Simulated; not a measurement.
# Zr5TiN6: a closer look at a trial structure, part 3 of 4

The task, for Zr5TiN6: see whether it has a gap, which orbitals make up the states near it and how charge is shared, tighten the relaxation, test it by its phonons and repeat the electronic structure at other levels of theory.

DFT PBE, scalar-relativistic, plane waves, PAW.

**5. Changed: structure, occupations.width 0.05**

The input, input.yaml:

```yaml
crystal:
  lattice:
    - [3.2209834666, 0.0, 0.0]
    - [0.0, 3.2209834666, 0.0]
    - [0.0, 0.0, 13.6296889665]
  atoms:
    - { symbol: Zr, position: [0.0, 0.0, 0.8312154382] }
    - { symbol: Zr, position: [0.5, 0.5, 0.0] }
    - { symbol: Zr, position: [0.0, 0.0, 0.1687845618] }
    - { symbol: Zr, position: [0.5, 0.5, 0.3404175994] }
    - { symbol: Zr, position: [0.5, 0.5, 0.6595824006] }
    - { symbol: Ti, position: [0.0, 0.0, 0.5] }
    - { symbol: "N", position: [0.0, 0.0, 0.0] }
    - { symbol: "N", position: [0.5, 0.5, 0.1694797793] }
    - { symbol: "N", position: [0.0, 0.0, 0.3392670609] }
    - { symbol: "N", position: [0.5, 0.5, 0.5] }
    - { symbol: "N", position: [0.0, 0.0, 0.6607329391] }
    - { symbol: "N", position: [0.5, 0.5, 0.8305202207] }
basis:
  ecutwfc: 420
kpoints:
  mp_grid: { grid: [12, 12, 4] }
hamiltonian:
  xc: pbe
scf:
  occupations: { method: fermi_dirac, width: 0.05 }
output:
  forces: true
  eigenvalues: true
  stress: true
```

Run with:

```sh
dft run input.yaml --threads 1 --pin off --max-ram 2560MiB --backend cpu --events-out ev --progress --plain --runs-dir out
```

The program printed (excerpt; [...] marks lines left out):

```text
Warning: RAYON_NUM_THREADS=1 ignored (pool sized by the plan → 1); use --threads N
[...]
Pseudopotentials: kind: paw
Pseudopotential: Zr, paw, valence charge 12, recommended cutoff 420 eV (normal), Zr.paw
Pseudopotential: Ti, paw, valence charge 12, recommended cutoff 420 eV (normal), Ti.paw
Pseudopotential: N, paw, valence charge 5, recommended cutoff 420 eV (normal), N.paw
Functional definition: PBE
[...]
Crystal: 12 atoms, lattice volume = 141.404 Å³
[...]
  atom   5  Zr     0.00000000     0.00000000     0.00318893
  atom   6  Ti    -0.00000000     0.00000000     0.00000000
  atom   7  N     -0.00000000     0.00000000     0.00000000
  atom   8  N      0.00000000     0.00000000     0.01177498
[...]
--- Stress (GPa, compression-positive) ---
       -0.254189       0.000000       0.000000
        0.000000      -0.254189       0.000000
        0.000000       0.000000      -0.142732
  P = ⅓ Tr σ = -0.2170 GPa (-2.170 kbar)
--- Band table (eV; the first three rows and the last of 84) ---
[...]
```

It took 37 s on 1 thread of Arm Neoverse V2, shared host; peak memory 0.75 GiB.

```csv
run,ending,energy change,pressure (GPa),gap (eV),force (eV/Å),cycles,time
step 4,converged,0,0.0,0.00,0.00,35,4.2 min
variant,converged,-0.5 meV/atom (σ→0),-0.2,0.00,0.02,7,37 s
```

Changing the smearing moves the energy by -0.5 meV/atom (σ→0 values), and the largest force goes from 0.00 to 0.02 eV/Å.

**6. Phonons at the zone centre**

The input, input.yaml:

```yaml
crystal:
  lattice:
    - [3.2209834666, 0.0, 0.0]
    - [0.0, 3.2209834666, 0.0]
    - [0.0, 0.0, 13.6296889665]
  atoms:
    - { symbol: Zr, position: [0.0, 0.0, 0.8312154382] }
    - { symbol: Zr, position: [0.5, 0.5, 0.0] }
    - { symbol: Zr, position: [0.0, 0.0, 0.1687845618] }
    - { symbol: Zr, position: [0.5, 0.5, 0.3404175994] }
    - { symbol: Zr, position: [0.5, 0.5, 0.6595824006] }
    - { symbol: Ti, position: [0.0, 0.0, 0.5] }
    - { symbol: "N", position: [0.0, 0.0, 0.0] }
    - { symbol: "N", position: [0.5, 0.5, 0.1694797793] }
    - { symbol: "N", position: [0.0, 0.0, 0.3392670609] }
    - { symbol: "N", position: [0.5, 0.5, 0.5] }
    - { symbol: "N", position: [0.0, 0.0, 0.6607329391] }
    - { symbol: "N", position: [0.5, 0.5, 0.8305202207] }
basis:
  ecutwfc: 420
kpoints:
  mp_grid: { grid: [12, 12, 4] }
hamiltonian:
  xc: pbe
scf:
  occupations: { method: fermi_dirac, width: 0.15 }
output:
  eigenvalues: true
phonons:
  method: dfpt
```

Run with:

```sh
dft run input.yaml --threads 1 --pin off --max-ram 2560MiB --backend cpu --events-out ev --progress --plain --runs-dir out
```

The program printed:

```text
Warning: RAYON_NUM_THREADS=1 ignored (pool sized by the plan → 1); use --threads N
band count auto-derived: 65 (N_el = 102.0; filled up to band 51; 63 by the electrons, moments and atoms)
zone centre: on kpoints.mp_grid the ground state, and the responses unless they are solved on pairs of k-points, stand on 147 of the mesh's 576 k-points, reduced under 4 symmetry operations, with k and −k counted as one. Each operation leaves every solved displacement unchanged or reverses it
[... 10 set-up lines as earlier in the session ...]
Crystal: 12 atoms, lattice volume = 141.404 Å³
Basis set: ecut = 420 eV, 2757 PW (Γ), exchange–correlation on 48×48×192 points (8 copies of the dense FFT grid, shifted against one another)
Bands: 65, of which v1, the nominal top of the filled ones, is band 51 counted from 1 (50 counted from 0)
[... 1 set-up line as earlier in the session ...]
k-points: 147 of 576 (irreducible under 4 space group operations, time reversal used)
[... 10 set-up lines as earlier in the session ...]
SCF iter   1: F=—  HF=-25743.474267 eV  |F-HF|=—  |Δ(HF+E_count)|=         —  Δρ=2.99e-3  dr2=9.58e-2  ethr=1.77e-3  ⟨swp⟩=4.3  Hψ=34700  notcnv=0  defer=2
preconditioner: auto → Kerker (q_TF=auto, 2.584 Å⁻¹)  [metal: Δε(μ)=0.015 eV  Ē_g=16.335 eV  σ=0.150 eV  W_gap=0.02  n_scr=38 (ndim 8)  ℏωp=28.6 eV  f_vac=0.000  D(μ)=4.18/eV (n_scr^D=30)]
SCF iter   2: F=—  HF=-25743.468641 eV  |F-HF|=—  |Δ(HF+E_count)|=   5.63e-3  Δρ=1.73e-3  dr2=4.27e-2  ethr=9.39e-5  ⟨swp⟩=1.0  Hψ=11028  notcnv=0
SCF iter   3: F=—  HF=-25743.467235 eV  |F-HF|=—  |Δ(HF+E_count)|=   1.41e-3  Δρ=4.71e-4  dr2=6.37e-4  ethr=4.19e-5  ⟨swp⟩=1.0  Hψ=9555  notcnv=0
SCF iter   4: F=—  HF=-25743.467166 eV  |F-HF|=—  |Δ(HF+E_count)|=   6.90e-5  Δρ=1.17e-4  dr2=2.19e-4  ethr=6.25e-7  ⟨swp⟩=2.0  Hψ=10654  notcnv=0
SCF iter   5: F=—  HF=-25743.467150 eV  |F-HF|=—  |Δ(HF+E_count)|=   1.62e-5  Δρ=4.09e-5  dr2=8.86e-6  ethr=2.15e-7  ⟨swp⟩=1.0  Hψ=9557  notcnv=0
SCF iter   6: F=—  HF=-25743.467151 eV  |F-HF|=—  |Δ(HF+E_count)|=   1.78e-6  Δρ=1.56e-5  dr2=6.24e-7  ethr=8.69e-9  ⟨swp⟩=2.0  Hψ=12212  notcnv=0
SCF iter   7: F=—  HF=-25743.467151 eV  |F-HF|=—  |Δ(HF+E_count)|=   3.78e-8  Δρ=3.39e-6  dr2=1.77e-8  ethr=6.12e-10  ⟨swp⟩=2.0  Hψ=13734  notcnv=0
SCF iter   8: F=—  HF=-25743.467151 eV  |F-HF|=—  |Δ(HF+E_count)|=  1.49e-10  Δρ=9.57e-7  dr2=3.19e-9  ethr=1.73e-11  ⟨swp⟩=2.0  Hψ=16354  notcnv=0
SCF iter   9: F=—  HF=-25743.467151 eV  |F-HF|=—  |Δ(HF+E_count)|=  9.09e-11  Δρ=1.86e-7  dr2=2.12e-10  ethr=3.13e-12  ⟨swp⟩=1.4  Hψ=9750  notcnv=0
SCF iter  10: F=—  HF=-25743.467151 eV  |F-HF|=—  |Δ(HF+E_count)|=    0.00e0  Δρ=4.81e-8  dr2=1.09e-11  ethr=1.00e-12  ⟨swp⟩=1.0  Hψ=9555  notcnv=0
SCF iter  11: F=-25743.467151 eV  HF=-25743.467151 eV  |F-HF|=7.28e-12  |Δ(HF+E_count)|=  7.28e-12  Δρ=1.46e-8  dr2=2.87e-13  ethr=1.00e-12  ⟨swp⟩=6.0  Hψ=36135  notcnv=0
the search or the solves at the SCF's close seem to have found levels that the self-consistency loop had missed (the run counts 2). By its estimate they hold 1.46e-11 electrons. The energies and the density leave them out; if the run goes on with those levels, later outputs use occupations computed again with them
SCF 1 converged in 11 iterations: F = -25743.467151 eV  dr2 = 2.87e-13
DFPT response loops at Γ: preconditioner auto → Kerker (q_TF=auto, 2.584 Å⁻¹) (partly filled bands, converged f_vac=0.000); β = 1.00, the filter's whole step (`scf.mixing.beta` (0.50) is not read by the response loops under this deck's `scf.mixing.preconditioner`; to damp them name `kerker` or `kerker_dos`, under which they read `scf.mixing.beta`, and type it under 1.00, their step now; both keys bind the ground state too); Broyden in place of MSR1
the response loops of the zone centre start from zero, take more passes and end by a threshold: the memory limit or budget leaves too little room for the subspace of the ground state's own states beside the solves, or none could be made (phonons.method)
```

Wall time 30 min (1 thread of Arm Neoverse V2, shared host).

It was stopped at the time limit.

(Continued in part 4 of 4.)
